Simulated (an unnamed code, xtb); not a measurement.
# C3H10FPSi: ranking a sample of isomers

A sample of isomers of C3H10FPSi is drawn. Aim: find which of them has the lowest free energy at 298.15 K, then its properties. The sample is small against all isomers, and the most stable one of this formula need not be in it.

The funnel: GFN2-xTB relaxations, single points with a density functional, relaxations at PBE-D3(BJ)/def2-SVP, harmonic vibrations (at GFN2-xTB), and a last energy at a higher level. All values are calculated.

### Step 1. Drawing up candidates

Isomers were taken from a list of plausible structures; this is a sample, not all of them. That gives 5 candidates.

```csv
label,SMILES,spin
c207,CC[Si@H](P)CF,singlet
c368,FCCC[SiH2]P,singlet
c477,CC(C)[Si@H](F)P,singlet
c579,CC[C@H](F)[SiH2]P,singlet
c823,C[C@H](CF)[SiH2]P,singlet
```

Candidates are built by distance geometry, with a force field where one applies, in up to four conformers (letters a to d).

### Step 2. First filter: tight binding

All 18 starts are relaxed the same way. One of them, c579d (taken from a list of plausible isomers, embedded by distance geometry and MMFF94), in full:

Contents of start.xyz:

```xyz
16
c579d
C     -1.132735    -0.803894     0.704525
C      0.365952    -1.150994     0.376182
C      1.367147    -0.293794     1.132653
F      1.124828    -0.406332     2.440244
P      2.037843     1.745361    -1.470698
Si     1.495603     1.526868     0.673774
H     -1.357940     0.193087     0.343703
H     -1.302751    -0.821805     1.788146
H     -1.776272    -1.593527     0.276068
H      0.544833    -2.168519     0.689662
H      0.502232    -1.121809    -0.704945
H      2.373652    -0.702782     0.932097
H      0.211737     2.241719     0.849156
H      2.532983     2.203786     1.492998
H      0.760156     1.396809    -2.044639
H      1.829712     3.182816    -1.540668
```

Started as:

```bash
$ xtb start.xyz --gfn 2 --opt
```

Output, cut to the lines that bear on the results:

```text
* xtb version 6.7.1
[...]
          :  # basis functions                  46          :
[...]
          :  # electrons                        38          :
[...]
          :  Hamiltonian                  GFN2-xTB          :
[...]
          :  net charge                          0          :
          :  unpaired electrons                  0          :
[...]
   *** convergence criteria satisfied after 13 iterations ***
[...]
   *** GEOMETRY OPTIMIZATION CONVERGED AFTER 22 ITERATIONS ***
[...]
   *** convergence criteria satisfied after 3 iterations ***
[...]
         ::                     SUMMARY                     ::
         :::::::::::::::::::::::::::::::::::::::::::::::::::::
         :: total energy             -20.494533750676 Eh    ::
         :: gradient norm              0.000411366663 Eh/a0 ::
         :: HOMO-LUMO gap              4.687329962756 eV    ::
         ::.................................................::
         :: SCC energy               -20.684901603817 Eh    ::
         :: -> isotropic ES            0.030927844505 Eh    ::
         :: -> anisotropic ES          0.000766451518 Eh    ::
         :: -> anisotropic XC          0.001512988702 Eh    ::
         :: -> dispersion             -0.011350427285 Eh    ::
         :: repulsion energy           0.190367853141 Eh    ::
         :: add. restraining           0.000000000000 Eh    ::
         :: total charge              -0.000000000000 e     ::
         :::::::::::::::::::::::::::::::::::::::::::::::::::::
[...]
        19        2.0000           -0.3905109             -10.6263 (HOMO)
        20                         -0.2182547              -5.9390 (LUMO)
[...]
          | TOTAL ENERGY              -20.494533750676 Eh   |
          | GRADIENT NORM               0.000411366663 Eh/α |
          | HOMO-LUMO GAP               4.687329962756 eV   |
           -------------------------------------------------
[...]
```

Hardware: 4 threads of Arm Neoverse V1, shared host.

### Step 3. What the search left

18 of the 18 relaxations converged. 18 distinct structures remain:

```csv
label,start,SMILES after,spin,energy (kcal/mol)
c477a,drawn,CC(C)[Si@H](F)P,singlet,0.0
c477b,drawn,CC(C)[Si@H](F)P,singlet,1.0
c823a,drawn,C[C@H](CF)[SiH2]P,singlet,38.9
c823d,drawn,C[C@H](CF)[SiH2]P,singlet,38.9
c368a,drawn,FCCC[SiH2]P,singlet,39.5
c368b,drawn,FCCC[SiH2]P,singlet,40.0
c579d,drawn,CC[C@H](F)[SiH2]P,singlet,40.1
c823c,drawn,C[C@H](CF)[SiH2]P,singlet,40.2
c823b,drawn,C[C@H](CF)[SiH2]P,singlet,40.2
c368d,drawn,FCCC[SiH2]P,singlet,40.3
c368c,drawn,FCCC[SiH2]P,singlet,40.4
c579b,drawn,CC[C@H](F)[SiH2]P,singlet,40.5
c579a,drawn,CC[C@H](F)[SiH2]P,singlet,41.5
c579c,drawn,CC[C@H](F)[SiH2]P,singlet,41.8
c207d,drawn,CC[Si@H](P)CF,singlet,49.2
c207c,drawn,CC[Si@H](P)CF,singlet,49.8
c207b,drawn,CC[Si@H](P)CF,singlet,50.2
c207a,drawn,CC[Si@H](P)CF,singlet,50.3
```

### Step 4. Screening with a density functional

A choice of the minima (the low ones first, two conformers of a pattern at most, up to a cap) and the lowest that fell apart get a single point at r2SCAN-D4/def2-SVP on the tight-binding geometry, and one at HF/STO-3G for comparison. The lowest singlets are also tried as triplets at the same geometry (label ending in t). The first, c477a:

Contents of input.yaml:

```yaml
crystal:
  periodic: [false, false, false]
  atoms:
    - {symbol: C, position_ang: [0.273002, -0.190461, 2.255350]}
    - {symbol: C, position_ang: [0.233837, 0.254545, 0.796048]}
    - {symbol: C, position_ang: [1.646326, 0.487052, 0.265124]}
    - {symbol: F, position_ang: [-2.387826, 1.362830, 0.898012]}
    - {symbol: P, position_ang: [-0.828574, 2.369220, -1.606719]}
    - {symbol: Si, position_ang: [-0.863155, 1.796583, 0.557283]}
    - {symbol: H, position_ang: [0.736187, 0.572386, 2.877659]}
    - {symbol: H, position_ang: [0.847987, -1.109378, 2.360153]}
    - {symbol: H, position_ang: [-0.732350, -0.370685, 2.627914]}
    - {symbol: H, position_ang: [-0.210946, -0.559768, 0.210934]}
    - {symbol: H, position_ang: [1.616956, 0.797667, -0.779218]}
    - {symbol: H, position_ang: [2.237912, -0.424513, 0.332580]}
    - {symbol: H, position_ang: [2.150554, 1.261596, 0.840276]}
    - {symbol: H, position_ang: [-0.625062, 2.844748, 1.547965]}
    - {symbol: H, position_ang: [0.237093, 3.242915, -1.481897]}
    - {symbol: H, position_ang: [-1.760205, 3.382783, -1.470613]}
basis:
  gaussian:
    orbitals: def2-SVP
hamiltonian:
  xc: r2scan
  dispersion: d4
scf:
  lower_state_search: "off"
```

Started as:

```bash
$ dft run input.yaml --threads 4 --pin off --max-ram 7830MiB --events-out events.jsonl --progress --plain --runs-dir runs
```

Output, cut to the lines that bear on the results:

```text
Warning: RAYON_NUM_THREADS=4 ignored (pool sized by the plan → 4); use --threads N
Functional definition: r2SCAN
  name "r2SCAN"
[...]
1605 factors; their error is unknown
[...]
mean field -23144.77180322 eV, -850.5546756786 hartree, gradient 3.1e-6 eV, S^2 0.000000; 0 other end points of the search recorded, 0 dependent functions left out
reference -23144.77181464 eV, -850.5546760981 hartree; 33, 33 occupied and 109, 109 virtual orbitals, 1605 factors
Total energy: -23144.87533376 eV, -850.5584803558 hartree
Checks for a lower state left out: stability, starts, cluster_reference, orbital_swaps, neighbouring_geometries, increment
```

Run time: 2.2 s. Hardware: 4 threads of Arm Neoverse V1, shared host; peak memory 0.19 GiB.

Relative energies in kcal/mol, each column from its lowest structure that stays in one piece:

```csv
label,SMILES,spin,GFN2-xTB,HF/STO-3G,r2SCAN-D4/def2-SVP
c477b,CC(C)[Si@H](F)P,singlet,1.0,0.0,0.0
c477a,CC(C)[Si@H](F)P,singlet,0.0,0.9,0.2
c823d,C[C@H](CF)[SiH2]P,singlet,38.9,19.6,43.6
c823a,C[C@H](CF)[SiH2]P,singlet,38.9,19.8,44.2
c477bt,CC(C)[Si@H](F)P,triplet,–,–,131.8
c823dt,C[C@H](CF)[SiH2]P,triplet,–,–,178.3
```

### Step 5. Refinement at PBE-D3(BJ)/def2-SVP

3 candidates are relaxed at PBE-D3(BJ)/def2-SVP (chosen among the lowest in one piece, one conformer a pattern, with other spins of them). The first, c477b:

Contents of input.yaml:

```yaml
crystal:
  periodic: [false, false, false]
  atoms:
    - symbol: C
      position_ang: [-0.873446, 2.049143, -1.115979]
    - symbol: C
      position_ang: [0.372174, 1.196538, -0.880761]
    - symbol: C
      position_ang: [0.389193, 0.004352, -1.835316]
    - symbol: F
      position_ang: [0.565574, 2.008673, 1.821734]
    - symbol: P
      position_ang: [2.340979, -0.519309, 1.469902]
    - symbol: Si
      position_ang: [0.499662, 0.647013, 0.948822]
    - symbol: H
      position_ang: [-0.882545, 2.907826, -0.449724]
    - symbol: H
      position_ang: [-0.898490, 2.410249, -2.143039]
    - symbol: H
      position_ang: [-1.775540, 1.468278, -0.937552]
    - symbol: H
      position_ang: [1.247152, 1.819053, -1.106693]
    - symbol: H
      position_ang: [-0.480114, -0.629333, -1.671838]
    - symbol: H
      position_ang: [1.283937, -0.599582, -1.691559]
    - symbol: H
      position_ang: [0.371526, 0.342847, -2.870027]
    - symbol: H
      position_ang: [-0.710907, -0.006994, 1.436250]
    - symbol: H
      position_ang: [3.050314, -0.174737, 0.330703]
    - symbol: H
      position_ang: [1.882173, -1.695769, 0.902170]
basis:
  gaussian:
    orbitals: def2-SVP
hamiltonian:
  xc: pbe
  dispersion: d3bj
scf:
  lower_state_search: "off"
relax:
  f_tol: 0.006
```

Started as:

```bash
$ dft run input.yaml --threads 4 --pin off --max-ram 7830MiB --events-out events.jsonl --progress --plain --runs-dir runs
```

Output, cut to the lines that bear on the results:

```text
Warning: RAYON_NUM_THREADS=4 ignored (pool sized by the plan → 4); use --threads N
[...]
Functional definition: PBE
  name "PBE"
[...]
1605 factors; their error is unknown
[...]
mean field -23133.48052357 eV, -850.1397288048 hartree, gradient 2.0e-6 eV, S^2 0.000000; 0 other end points of the search recorded, 0 dependent functions left out
[...]
reference -23133.48056030 eV, -850.1397301548 hartree; 33, 33 occupied and 109, 109 virtual orbitals, 1605 factors
[...]
Atom 12 at     0.275129     0.245215    -2.880479 Å, force     0.000601    -0.000347     0.000268 eV/Å
Atom 13 at    -0.733187    -0.150206     1.330754 Å, force     0.001180     0.000765    -0.000509 eV/Å
Atom 14 at     3.153503     0.089709     0.526986 Å, force    -0.000473    -0.001249    -0.000304 eV/Å
Atom 15 at     1.949928    -1.614531     0.636855 Å, force     0.000727     0.000359    -0.000005 eV/Å
Dipole moment:    -0.037909    -0.122290    -0.471150 e Å
Checks for a lower state left out: stability, starts, cluster_reference, orbital_swaps, neighbouring_geometries, increment
```

Wall time 23 s (4 threads of Arm Neoverse V1, shared host); peak memory 0.19 GiB.

Energy change by step (eV): 0.0000, -0.1871, -0.2037, -0.2075, -0.2178, -0.2186, -0.2056, -0.2201, -0.2209, -0.2214, -0.2213, -0.2216, -0.2217, -0.2217, -0.2217.

After the run. Bond lengths: C1–C2 1.538 Å, C2–C3 1.536 Å, C2–Si6 1.895 Å, F4–Si6 1.650 Å, P5–Si6 2.276 Å, C1–H7 1.108 Å, C1–H8 1.111 Å, C1–H9 1.111 Å, C2–H10 1.115 Å, C3–H11 1.111 Å, C3–H12 1.109 Å, C3–H13 1.111 Å, Si6–H14 1.507 Å, P5–H15 1.443 Å, P5–H16 1.443 Å. Some angles: C1–C2–C3 112.4°, C1–C2–Si6 109.9°, C3–C2–Si6 111.5°, C2–Si6–F4 107.2°, C2–Si6–P5 116.0°, F4–Si6–P5 107.3°, C1–C2–H10 108.6°, C3–C2–H10 108.8°, Si6–C2–H10 105.3°, C2–C1–H7 111.7°.

### Step 6. Ranking at PBE-D3(BJ)/def2-SVP

```csv
label,spin,r2SCAN-D4/def2-SVP (kcal/mol),"PBE-D3(BJ)/def2-SVP, relaxed (kcal/mol)",time,note
c477b,singlet,0.0,0.0,23 s,
c823d,singlet,43.6,42.4,23 s,
c477bt,triplet,131.8,71.1,3.4 min,fell apart ([CH3][CH]([CH3])[SiH][F].[PH2] ‡)
```

‡ marks the bonded skeleton alone, with all bonds drawn single: no Lewis structure was assigned that passes a check against the bond lengths.

c477b: Bond lengths: C1–C2 1.538 Å, C2–C3 1.536 Å, C2–Si6 1.895 Å, F4–Si6 1.650 Å, P5–Si6 2.276 Å, C1–H7 1.108 Å, C1–H8 1.111 Å, C1–H9 1.111 Å, C2–H10 1.115 Å, C3–H11 1.111 Å, C3–H12 1.109 Å, C3–H13 1.111 Å, Si6–H14 1.507 Å, P5–H15 1.443 Å, P5–H16 1.443 Å. Some angles: C1–C2–C3 112.4°, C1–C2–Si6 109.9°, C3–C2–Si6 111.5°, C2–Si6–F4 107.2°, C2–Si6–P5 116.0°, F4–Si6–P5 107.3°, C1–C2–H10 108.6°, C3–C2–H10 108.8°, Si6–C2–H10 105.3°, C2–C1–H7 111.7°.

c823d: Bond lengths: C1–C2 1.536 Å, C2–C3 1.523 Å, C3–F4 1.398 Å, C2–Si6 1.920 Å, P5–Si6 2.280 Å, C1–H7 1.109 Å, C1–H8 1.111 Å, C1–H9 1.109 Å, C2–H10 1.115 Å, C3–H11 1.113 Å, C3–H12 1.115 Å, Si6–H13 1.507 Å, Si6–H14 1.509 Å, P5–H15 1.442 Å, P5–H16 1.438 Å. Some angles: C1–C2–C3 112.4°, C1–C2–Si6 111.7°, C3–C2–Si6 111.1°, C2–C3–F4 110.2°, C2–Si6–P5 110.3°, C1–C2–H10 109.7°, C3–C2–H10 106.7°, Si6–C2–H10 104.9°, C2–C1–H7 110.7°, C2–C1–H8 111.1°.

c477bt: Bond lengths: C1–C2 1.537 Å, C2–C3 1.535 Å, C2–Si6 1.906 Å, F4–Si6 1.657 Å, C1–H7 1.108 Å, C1–H8 1.112 Å, C1–H9 1.111 Å, C2–H10 1.114 Å, C3–H11 1.111 Å, C3–H12 1.110 Å, C3–H13 1.111 Å, Si6–H14 1.524 Å, P5–H15 1.468 Å, P5–H16 1.440 Å. Some angles: C1–C2–C3 112.8°, C1–C2–Si6 110.2°, C3–C2–Si6 110.2°, C2–Si6–F4 107.8°, C1–C2–H10 109.0°, C3–C2–H10 108.8°, Si6–C2–H10 105.5°, C2–C1–H7 111.7°, C2–C1–H8 110.9°, C2–C1–H9 111.3°. A long bond or contact: P5–Si6 3.019 Å.

### Step 7. Harmonic analysis of the finalists

The lowest few in one piece go on as finalists (c477bt drops out). In this search the thermal terms come from GFN2-xTB at its own nearest minimum. The first, c477b:

Contents of start.xyz:

```xyz
16
c477b
C     -0.824437     2.096068    -1.101131
C      0.375699     1.157993    -0.888820
C      0.332269    -0.065888    -1.815770
F      0.483993     2.032163     1.829385
P      2.328989    -0.543950     1.527138
Si     0.482369     0.646575     0.933076
H     -0.778537     2.979189    -0.433187
H     -0.862707     2.461721    -2.149521
H     -1.783537     1.572412    -0.900823
H      1.312754     1.726898    -1.090177
H     -0.559807    -0.696524    -1.613257
H      1.229221    -0.708596    -1.703937
H      0.275129     0.245215    -2.880479
H     -0.733187    -0.150206     1.330754
H      3.153503     0.089709     0.526986
H      1.949928    -1.614531     0.636855
```

Started as:

```bash
$ xtb start.xyz --gfn 2 --ohess tight
```

Output, cut to the lines that bear on the results:

```text
[...]
         ::                     SUMMARY                     ::
         :::::::::::::::::::::::::::::::::::::::::::::::::::::
         :: total energy             -20.556780522776 Eh    ::
         :: gradient norm              0.000370583571 Eh/a0 ::
         :: HOMO-LUMO gap              4.645369968958 eV    ::
         ::.................................................::
         :: SCC energy               -20.760660318652 Eh    ::
         :: -> isotropic ES            0.030690491709 Eh    ::
         :: -> anisotropic ES          0.002603010150 Eh    ::
         :: -> anisotropic XC          0.006856816358 Eh    ::
         :: -> dispersion             -0.011114054091 Eh    ::
         :: repulsion energy           0.203879795876 Eh    ::
         :: add. restraining           0.000000000000 Eh    ::
         :: total charge               0.000000000000 e     ::
         :::::::::::::::::::::::::::::::::::::::::::::::::::::
[...]
          | TOTAL ENERGY              -20.556780522782 Eh   |
          | TOTAL ENTHALPY            -20.424313801081 Eh   |
          | TOTAL FREE ENERGY         -20.470111920008 Eh   |
          | GRADIENT NORM               0.000370583819 Eh/α |
[...]
```

### Step 8. Zero-point energy and free-energy terms

As xtb prints them, at 298.15 K, with its own treatment of low modes:

```csv
label,SMILES,spin,lowest mode (cm⁻¹),zero-point (kcal/mol),G − E (kcal/mol)
c477b,CC(C)[Si@H](F)P,singlet,38,76.3,54.4
c823d,C[C@H](CF)[SiH2]P,singlet,35,74.5,52.9
```

### Step 9. The final energy

Single points at CCSD(T)/def2-SVP + MP2/def2-TZVPP - MP2/def2-SVP on the refined geometries decide the order.

c477b, CCSD(T)/def2-SVP:

Contents of input.yaml:

```yaml
crystal:
  periodic: [false, false, false]
  atoms:
    - {symbol: C, position_ang: [-0.824437, 2.096068, -1.101131]}
    - {symbol: C, position_ang: [0.375699, 1.157993, -0.888820]}
    - {symbol: C, position_ang: [0.332269, -0.065888, -1.815770]}
    - {symbol: F, position_ang: [0.483993, 2.032163, 1.829385]}
    - {symbol: P, position_ang: [2.328989, -0.543950, 1.527138]}
    - {symbol: Si, position_ang: [0.482369, 0.646575, 0.933076]}
    - {symbol: H, position_ang: [-0.778537, 2.979189, -0.433187]}
    - {symbol: H, position_ang: [-0.862707, 2.461721, -2.149521]}
    - {symbol: H, position_ang: [-1.783537, 1.572412, -0.900823]}
    - {symbol: H, position_ang: [1.312754, 1.726898, -1.090177]}
    - {symbol: H, position_ang: [-0.559807, -0.696524, -1.613257]}
    - {symbol: H, position_ang: [1.229221, -0.708596, -1.703937]}
    - {symbol: H, position_ang: [0.275129, 0.245215, -2.880479]}
    - {symbol: H, position_ang: [-0.733187, -0.150206, 1.330754]}
    - {symbol: H, position_ang: [3.153503, 0.089709, 0.526986]}
    - {symbol: H, position_ang: [1.949928, -1.614531, 0.636855]}
basis:
  gaussian:
    orbitals: def2-SVP
correlation:
  method: ccsd_t
  frozen_orbitals: {C: 1, F: 1, Si: 5, P: 5, H: 0}
```

Started as:

```bash
$ dft run input.yaml --threads 4 --pin off --max-ram 7830MiB --events-out events.jsonl --progress --plain --runs-dir runs
```

Output, cut to the lines that bear on the results:

```text
Warning: RAYON_NUM_THREADS=4 ignored (pool sized by the plan → 4); use --threads N
Functional definition: HF
  name "HF"
[...]
1419 factors; integrals over basis functions are off by at most 1.0e-3 eV
[...]
mean field -23081.76161403 eV, -848.2390939355 hartree, gradient 8.1e-7 eV, S^2 0.000000; 0 other end points of the search recorded, 0 dependent functions left out
14 core orbitals not correlated: weight in the atoms' cores, before any rotation towards them, 1.000 or more for the frozen orbitals, at most 0.000 for the correlated occupied ones
reference -23081.76161403 eV, -848.2390939355 hartree; 19, 19 occupied and 109, 109 virtual orbitals, 1419 factors
second order -22.90884800 eV of doubles, -0.00000000 eV of singles
cycle   1  -24.23895586 eV  change    -1.3e0 eV  update   1.1e-1
[...]
cycle   9  -25.01536167 eV  change   -4.3e-6 eV  update   1.8e-5
perturbative correction -0.68385438 eV, -0.0251311848 hartree
Total energy: -23107.46083007 eV, -849.1835227057 hartree
```

It took 27 s on 4 threads of Arm Neoverse V1, shared host; peak memory 1.1 GiB.

### Step 10. c477b at MP2/def2-TZVPP

input.yaml, as its differences from that of step 9:

```diff
@@ -21,5 +21,5 @@
   gaussian:
-    orbitals: def2-SVP
+    orbitals: def2-TZVPP
 correlation:
-  method: ccsd_t
+  method: mp2
   frozen_orbitals: {C: 1, F: 1, Si: 5, P: 5, H: 0}
```

Started as:

```bash
$ dft run input.yaml --threads 4 --pin off --max-ram 7830MiB --events-out events.jsonl --progress --plain --runs-dir runs
```

Output, cut to the lines that bear on the results:

```text
Warning: RAYON_NUM_THREADS=4 ignored (pool sized by the plan → 4); use --threads N
Functional definition: HF
  name "HF"
[...]
2021 factors; integrals over basis functions are off by at most 1.1e-3 eV
[...]
mean field -23094.85993425 eV, -848.7204483254 hartree, gradient 2.1e-6 eV, S^2 0.000000; 0 other end points of the search recorded, 0 dependent functions left out
14 core orbitals not correlated: weight in the atoms' cores, before any rotation towards them, 1.000 or more for the frozen orbitals, at most 0.000 for the correlated occupied ones
reference -23094.85993425 eV, -848.7204483254 hartree; 19, 19 occupied and 315, 315 virtual orbitals, 2021 factors
second order -28.92236100 eV of doubles, -0.00000000 eV of singles
Total energy: -23123.78229525 eV, -849.7833254880 hartree
```

It took 13 s on 4 threads of Arm Neoverse V1, shared host; peak memory 1.2 GiB.

### Step 11. c823d at CCSD(T)/def2-SVP

Contents of input.yaml:

```yaml
crystal:
  periodic: [false, false, false]
  atoms:
    - symbol: C
      position_ang: [1.537588, -0.585825, 0.220775]
    - symbol: C
      position_ang: [0.071008, -0.131804, 0.263914]
    - symbol: C
      position_ang: [-0.608659, -0.238075, -1.095110]
    - symbol: F
      position_ang: [-0.079937, 0.710578, -1.975864]
    - symbol: P
      position_ang: [1.268803, 3.082091, -0.125400]
    - symbol: Si
      position_ang: [-0.102279, 1.638640, 0.985338]
    - symbol: H
      position_ang: [2.117020, 0.031004, -0.495312]
    - symbol: H
      position_ang: [1.619846, -1.645095, -0.104011]
    - symbol: H
      position_ang: [2.028171, -0.497640, 1.210937]
    - symbol: H
      position_ang: [-0.503875, -0.783506, 0.962027]
    - symbol: H
      position_ang: [-1.704574, -0.060970, -1.015187]
    - symbol: H
      position_ang: [-0.445928, -1.243590, -1.548279]
    - symbol: H
      position_ang: [0.356454, 1.609918, 2.420718]
    - symbol: H
      position_ang: [-1.556283, 2.040218, 0.955556]
    - symbol: H
      position_ang: [0.823327, 4.215131, 0.648187]
    - symbol: H
      position_ang: [0.317183, 3.311192, -1.178423]
basis:
  gaussian:
    orbitals: def2-SVP
total_charge: 0
correlation:
  method: ccsd_t
  frozen_orbitals: {C: 1, F: 1, Si: 5, P: 5, H: 0}
```

Started as:

```bash
$ dft run input.yaml --threads 4 --pin off --max-ram 7830MiB --events-out events.jsonl --progress --plain --runs-dir runs
```

Output, cut to the lines that bear on the results:

```text
Warning: RAYON_NUM_THREADS=4 ignored (pool sized by the plan → 4); use --threads N
Functional definition: HF
  name "HF"
[...]
1420 factors; integrals over basis functions are off by at most 1.2e-3 eV
[...]
mean field -23079.84056000 eV, -848.1684965023 hartree, gradient 2.1e-6 eV, S^2 0.000000; 0 other end points of the search recorded, 0 dependent functions left out
14 core orbitals not correlated: weight in the atoms' cores, before any rotation towards them, 1.000 or more for the frozen orbitals, at most 0.000 for the correlated occupied ones
reference -23079.84056000 eV, -848.1684965023 hartree; 19, 19 occupied and 109, 109 virtual orbitals, 1420 factors
second order -22.78485652 eV of doubles, -0.00000000 eV of singles
cycle   1  -24.19264492 eV  change    -1.4e0 eV  update   1.1e-1
[...]
cycle   9  -24.99285405 eV  change   -9.1e-6 eV  update   1.8e-5
perturbative correction -0.69544476 eV, -0.0255571237 hartree
Total energy: -23105.52885881 eV, -849.1125240714 hartree
```

Run time: 26 s. Hardware: 4 threads of Arm Neoverse V1, shared host; peak memory 1.1 GiB.

(Continued in part 2 of 2.)
